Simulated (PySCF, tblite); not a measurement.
**C8H7B: geometry, infrared bands and NMR shifts**

Wanted: the infrared bands and NMR shifts of C8H7B (`B[C@@H]1C=C[C@@H]1C#CC#C`), by calculation.

Computed with tblite 0.8.0 and PySCF 2.14.0, with density-fitted response routines of our own, on a single molecule in the gas phase. Atoms count from 0, in the outputs and in this text.

### Step 1. The starting structure

16 atoms, charge 0, multiplicity 1; geometry from: force field or distance geometry start.

Bonds of the start (Å): B0–C1 1.60, C1–C2 1.46, C2–C3 1.28, C3–C4 1.44, C4–C5 1.48, C5–C6 1.21, C6–C7 1.42, C7–C8 1.22, C4–C1 1.47, B0–H9 1.21, B0–H10 1.18, C1–H11 1.12, C2–H12 1.11, C3–H13 1.11, C4–H14 1.12, C8–H15 1.06.

### Step 2. Geometry optimisation with GFN2-xTB

Job settings and geometry (Å):

```
{"job": {"kind": "relax", "xc": "GFN2-xTB", "basis": "xTB"}, "charge": 0, "multiplicity": 1}
B     -0.755900     1.732800     0.600400
C     -1.566100     0.621000    -0.207700
C     -2.195200    -0.400400     0.633100
C     -1.506800    -1.352500     0.120800
C     -0.768200    -0.483000    -0.759000
C      0.660800    -0.446300    -0.363200
C      1.828400    -0.433200    -0.043400
C      3.200000    -0.440600     0.327000
C      4.380900    -0.459200     0.617900
H     -1.436000     2.651800     0.990400
H      0.402000     1.917000     0.448800
H     -2.311300     1.051800    -0.926500
H     -2.995300    -0.347500     1.402700
H     -1.467500    -2.448500     0.302900
H     -0.886400    -0.672400    -1.858400
H      5.409000    -0.482000     0.882400
```

Command:

```
> OMP_NUM_THREADS=1 python probes_run.py task.json out
```

This one command runs all jobs of the session in turn.

Output:

```text
step      E/eV     max force
  0    -590.36253    5.135
  1    -590.64623    4.755
  2    -590.90617    2.091
  3    -590.92075    2.753
  4    -591.01265    0.627
  5    -591.05315    0.821
  6    -591.06979    1.712
  7    -591.08276    0.838
  8    -591.09229    0.200
  9    -591.09619    0.143
 10    -591.10084    0.229
 11    -591.10433    0.199
 12    -591.10816    0.130
 13    -591.11094    0.115
 14    -591.11315    0.130
 15    -591.11539    0.167
 16    -591.11825    0.169
 17    -591.12145    0.151
 18    -591.12439    0.139
 19    -591.12658    0.118
 20    -591.12813    0.094
 21    -591.12940    0.073
 22    -591.13051    0.078
 23    -591.13135    0.074
 24    -591.13196    0.061
 25    -591.13246    0.054
 26    -591.13287    0.051
 27    -591.13315    0.038
 28    -591.13335    0.035
 29    -591.13356    0.042
 30    -591.13388    0.058
 31    -591.13433    0.070
 32    -591.13484    0.056
 33    -591.13526    0.057
 34    -591.13558    0.060
 35    -591.13591    0.054
 36    -591.13633    0.056
 37    -591.13678    0.058
 38    -591.13717    0.047
 39    -591.13748    0.050
 40    -591.13779    0.044
 41    -591.13813    0.054
 42    -591.13846    0.058
 43    -591.13875    0.042
 44    -591.13902    0.048
 45    -591.13932    0.054
 46    -591.13965    0.053
 47    -591.13996    0.055
 48    -591.14020    0.050
 49    -591.14038    0.041
 50    -591.14051    0.029
 51    -591.14061    0.022
 52    -591.14071    0.031
 53    -591.14084    0.038
 54    -591.14101    0.037
 55    -591.14121    0.034
 56    -591.14139    0.030
 57    -591.14156    0.036
 58    -591.14176    0.048
 59    -591.14200    0.049
 60    -591.14224    0.045
 61    -591.14243    0.041
 62    -591.14259    0.033
 63    -591.14274    0.034
 64    -591.14288    0.029
 65    -591.14297    0.022
 66    -591.14302    0.020
 67    -591.14306    0.018
 68    -591.14309    0.017
 69    -591.14313    0.015
 70    -591.14316    0.016
 71    -591.14319    0.013
 72    -591.14321    0.015
 73    -591.14324    0.012
 74    -591.14327    0.012
 75    -591.14330    0.015
 76    -591.14333    0.024
 77    -591.14339    0.028
 78    -591.14345    0.024
 79    -591.14350    0.014
 80    -591.14353    0.014
 81    -591.14356    0.015
 82    -591.14359    0.017
 83    -591.14362    0.014
 84    -591.14365    0.013
 85    -591.14368    0.017
 86    -591.14371    0.017
 87    -591.14377    0.018
 88    -591.14385    0.023
 89    -591.14393    0.018
 90    -591.14401    0.026
 91    -591.14409    0.026
 92    -591.14420    0.027
 93    -591.14433    0.025
 94    -591.14453    0.029
 95    -591.14471    0.037
 96    -591.14492    0.036
 97    -591.14509    0.024
 98    -591.14520    0.017
 99    -591.14523    0.016
100    -591.14523    0.030
101    -591.14526    0.012
102    -591.14527    0.009
```

Step by step: (not every step is listed)

```csv
step,energy from step 0 (eV),largest force (eV/Å)
0,0.0000,5.1349
1,-0.2837,4.7551
2,-0.5436,2.0911
3,-0.5582,2.7530
4,-0.6501,0.6270
5,-0.6906,0.8214
6,-0.7073,1.7118
7,-0.7202,0.8378
8,-0.7298,0.2001
16,-0.7557,0.1692
24,-0.7694,0.0608
32,-0.7723,0.0562
40,-0.7753,0.0440
48,-0.7777,0.0501
56,-0.7789,0.0302
64,-0.7803,0.0295
72,-0.7807,0.0148
80,-0.7810,0.0141
88,-0.7813,0.0229
96,-0.7824,0.0359
97,-0.7826,0.0239
98,-0.7827,0.0173
99,-0.7827,0.0157
100,-0.7827,0.0296
101,-0.7827,0.0120
102,-0.7827,0.0092
```

Distances of close pairs at the start and the end, largest changes first:

```csv
bond,before (Å),after (Å),change (Å)
C1–C4,1.469,1.574,+0.105
C3–C4,1.441,1.515,+0.074
C6–C7,1.421,1.358,-0.063
C4–C5,1.483,1.435,-0.048
C2–C3,1.282,1.327,+0.045
C1–C2,1.465,1.509,+0.044
B0–H9,1.208,1.169,-0.039
C3–H13,1.112,1.075,-0.037
```

The next job starts from the end point, and lists it.

### Step 3. Vibrational analysis with GFN2-xTB

Job settings and geometry (Å):

```
{"job": {"kind": "ir", "xc": "GFN2-xTB", "basis": "xTB"}, "charge": 0, "multiplicity": 1}
B     -0.881419     1.895496     0.542574
C     -1.525199     0.665356    -0.179807
C     -2.272306    -0.386613     0.602396
C     -1.523805    -1.396740     0.177374
C     -0.650992    -0.532011    -0.709022
C      0.743311    -0.507562    -0.370294
C      1.908099    -0.511033    -0.050122
C      3.224916    -0.512342     0.282342
C      4.392965    -0.520159     0.576527
H     -1.479256     2.436167     1.389293
H      0.160637     2.300581     0.204391
H     -2.143095     1.082549    -0.987216
H     -3.109672    -0.300831     1.270878
H     -1.490133    -2.453914     0.366709
H     -0.770989    -0.725521    -1.779913
H      5.409340    -0.524477     0.832106
```

Output:

```text
mode    cm-1     km/mol
  1      67.6      0.27
  2      73.2      0.39
  3     117.6      0.86
  4     158.8      0.13
  5     169.1      0.31
  6     213.3      0.27
  7     273.2      0.37
  8     333.3      1.01
  9     371.0      2.70
 10     372.6      2.53
 11     455.6      0.65
 12     464.5      0.66
 13     631.5     13.67
 14     633.7     14.12
 15     704.5     29.14
 16     732.0      5.97
 17     795.1      9.88
 18     812.5      4.56
 19     836.4     18.56
 20     854.9    135.66
 21     889.8      7.51
 22     966.2      2.38
 23    1000.3      8.72
 24    1030.2      4.22
 25    1083.3      4.99
 26    1093.8      9.90
 27    1128.9      2.71
 28    1168.6     14.71
 29    1188.8     10.78
 30    1213.9     38.65
 31    1250.8     45.51
 32    1302.2      4.87
 33    1657.6      4.05
 34    2218.2      0.77
 35    2343.1     61.18
 36    2645.7     91.40
 37    2684.9    114.59
 38    2871.3     34.05
 39    2912.5     52.62
 40    3112.2     37.56
 41    3131.2     84.27
 42    3406.2      8.93
```

Which atoms move in the most intense modes:

```csv
cm⁻¹,km/mol,atoms
855,135.7,"H10 21 %, B0 18 %, C1 17 %, H9 16 %"
1214,38.6,"C3 18 %, H14 13 %, H13 12 %, C1 11 %"
1251,45.5,"C1 47 %, C2 22 %, H12 11 %"
2343,61.2,"C6 48 %, C5 40 %"
2646,91.4,"H9 60 %, H10 35 %"
2685,114.6,"H10 57 %, H9 32 %, B0 11 %"
2912,52.6,H14 92 %
3131,84.3,"H13 54 %, H12 36 %"
```

### Step 4. Shielding tensors: PBE0/pcSseg-1

Settings changed since step 3:

```diff
@@ -1,2 +1,2 @@
-{"job": {"kind": "ir", "xc": "GFN2-xTB", "basis": "xTB"}, "charge": 0, "multiplicity": 1}
+{"job": {"kind": "nmr", "xc": "PBE0", "basis": "pcSseg-1"}, "charge": 0, "multiplicity": 1}
 B     -0.881419     1.895496     0.542574
```

With the program's defaults for keys left out, this is: GIAO PBE0/pcSseg-1 NMR shielding, non-relativistic, gas phase.

Output:

```text
coarse grid: 14120 points
cycle   1  E = -333.1352482966  dE =  1.488e+00  |g| = 4.002e-01  |ddm| = 4.172e+00
cycle   2  E = -333.1481186483  dE = -1.287e-02  |g| = 3.424e-01  |ddm| = 8.897e-01
cycle   3  E = -333.1759935389  dE = -2.787e-02  |g| = 1.109e-01  |ddm| = 4.196e-01
cycle   4  E = -333.1782311612  dE = -2.238e-03  |g| = 5.479e-02  |ddm| = 1.141e-01
cycle   5  E = -333.1789117354  dE = -6.806e-04  |g| = 1.413e-02  |ddm| = 5.261e-02
cycle   6  E = -333.1789605888  dE = -4.885e-05  |g| = 3.782e-03  |ddm| = 1.653e-02
cycle   7  E = -333.1789632457  dE = -2.657e-06  |g| = 2.186e-03  |ddm| = 4.660e-03
final grid: 138480 points
cycle   8  E = -333.2355435067  dE = -3.732e-05  |g| = 8.095e-03  |ddm| = 1.065e-01
cycle   9  E = -333.2355176841  dE =  2.582e-05  |g| = 1.281e-02  |ddm| = 1.910e-02
cycle  10  E = -333.2355581289  dE = -4.044e-05  |g| = 3.188e-03  |ddm| = 1.208e-02
cycle  11  E = -333.2355609935  dE = -2.865e-06  |g| = 4.744e-04  |ddm| = 3.117e-03
cycle  12  E = -333.2355610446  dE = -5.113e-08  |g| = 1.560e-04  |ddm| = 5.796e-04
cycle  13  E = -333.2355610485  dE = -3.819e-09  |g| = 1.013e-04  |ddm| = 1.926e-04
cycle  14  E = -333.2355610509  dE = -2.473e-09  |g| = 1.751e-05  |ddm| = 8.722e-05
cycle  15  E = -333.2355610510  dE = -7.026e-11  |g| = 5.329e-06  |ddm| = 2.584e-05
converged SCF energy = -333.2355610510

GIAO shielding tensors (ppm)
atom      isotropic    diamagn.    paramagn.     s11        s22        s33       span
  0 B       14.631     189.464    -174.833    -52.792    -33.660    130.346    183.138
  1 C      128.872     252.127    -123.254    110.216    128.568    147.834     37.618
  2 C       37.417     255.155    -217.739    -71.620     46.081    137.788    209.409
  3 C       43.824     252.998    -209.174    -62.481     50.122    143.830    206.310
  4 C      146.566     245.760     -99.194    135.135    151.118    153.446     18.311
  5 C      104.464     261.695    -157.231      3.617      6.446    303.329    299.712
  6 C      108.050     245.375    -137.326     37.037     42.348    244.764    207.728
  7 C      112.968     248.215    -135.247     23.300     23.744    291.861    268.560
  8 C      112.656     263.717    -151.061     38.194     39.199    260.575    222.381
  9 H       23.819      28.847      -5.028     16.763     26.597     28.098     11.335
 10 H       23.650      28.519      -4.869     15.428     26.052     29.471     14.043
 11 H       28.558      28.962      -0.404     24.787     27.965     32.921      8.134
 12 H       25.082      31.453      -6.370     23.446     24.774     27.027      3.581
 13 H       25.571      30.879      -5.308     24.311     25.774     26.627      2.317
 14 H       27.697      28.578      -0.881     23.073     27.651     32.368      9.294
 15 H       30.317      34.516      -4.199     25.057     25.165     40.729     15.672
```

Run time: 54 s. Hardware: 1 thread of Arm Neoverse N1, shared host; peak memory 0.83 GiB.

Shifts follow as δ = σ(reference) − σ, with reference shieldings (ppm) from runs at the same level and on the same kind of geometry: 1H TMS 31.72, 13C TMS 186.9, 11B BF3·OEt2 100.1. The references are single molecules in the gas phase. Atoms listed in one row are averaged.

```csv
atoms,environment,σ (ppm),δ (ppm),δ scaled to CDCl3
C2,alkene CH,37.4,149.5,144.0
C3,alkene CH,43.8,143.1,137.8
C5,alkyne carbon,104.5,82.5,78.6
C6,alkyne carbon,108.0,78.9,75.1
C8,terminal alkyne carbon,112.7,74.3,70.6
C7,alkyne carbon,113.0,74.0,70.3
C1,allylic sp3 CH bonded to B,128.9,58.1,54.7
C4,allylic sp3 CH,146.6,40.4,37.5
"H9, H10",hydrogen on a boron bonded to C,23.73,7.98,–
H12,hydrogen on an alkene CH,25.08,6.63,6.36
H13,hydrogen on an alkene CH,25.57,6.15,5.90
H14,hydrogen on an allylic sp3 CH,27.70,4.02,3.90
H11,hydrogen on an allylic sp3 CH bonded to B,28.56,3.16,3.08
H15,hydrogen on a terminal alkyne carbon,30.32,1.40,1.43
B0,"boron bonded to C, 2 H",14.6,85.4,–
```

The scaled column applies a straight-line fit of computed shieldings to shifts measured in CDCl3 (root-mean-square error 0.16 ppm for H, 1.9 ppm for C).

Charges from the same density, by scheme (e):

```csv
atoms,Mulliken,IAO,Hirshfeld,ESP fit
B0,0.28,0.08,0.16,0.44
C1,-0.36,-0.24,-0.09,-0.11
C2,-0.07,-0.14,-0.04,-0.17
C3,-0.04,-0.15,-0.05,-0.22
C4,-0.27,-0.12,-0.01,0.11
C5,0.08,0.00,-0.01,-0.17
C6,0.05,-0.07,-0.05,0.02
C7,0.21,-0.02,-0.04,0.05
C8,-0.41,-0.21,-0.09,-0.40
```

Mayer bond orders: B0–C1 0.95, C1–C2 1.02, C2–C3 1.80, C3–C4 1.02, C4–C5 1.02, C5–C6 2.17, C6–C7 0.97, C7–C8 2.25, C4–C1 0.98.

Ring of atoms C1, C2, C3, C4: NICS(0) -0.9, NICS(1) -2.3, NICS(1)zz 0.9 ppm (means of both faces).

### Step 5. Outcome

| quantity | value |
| --- | --- |
| strongest single infrared mode (GFN2-xTB) | 855 cm⁻¹, 136 km/mol |
| zero-point energy (GFN2-xTB) | 70.6 kcal/mol |
| 13C shifts against TMS (PBE0/pcSseg-1) | 149.5, 143.1, 82.5, 78.9, 74.3, 74.0, 58.1, 40.4 ppm |
| 1H shifts against TMS (PBE0/pcSseg-1, means over atoms taken as alike) | 7.98, 6.63, 6.15, 4.02, 3.16, 1.40 ppm |
| 11B shifts against BF3·OEt2 (PBE0/pcSseg-1) | 85.4 ppm |

What this shows: Over 102 steps the energy fell by 0.783 eV; of the close pairs, C1–C4 changed most, 1.469 to 1.574 Å. No mode is imaginary among the 42: a minimum at this level. The strongest single mode, at 855 cm⁻¹, has its largest shares on H10, B0, C1 and H9 (the list is cut at 4 atoms). GFN2-xTB is a fitted tight-binding method: band positions and strengths are rough. Its intensities can rank the bands wrongly. At PBE0/pcSseg-1: Shielding is most anisotropic at C5 (span 300 ppm, paramagnetic term -157 ppm).
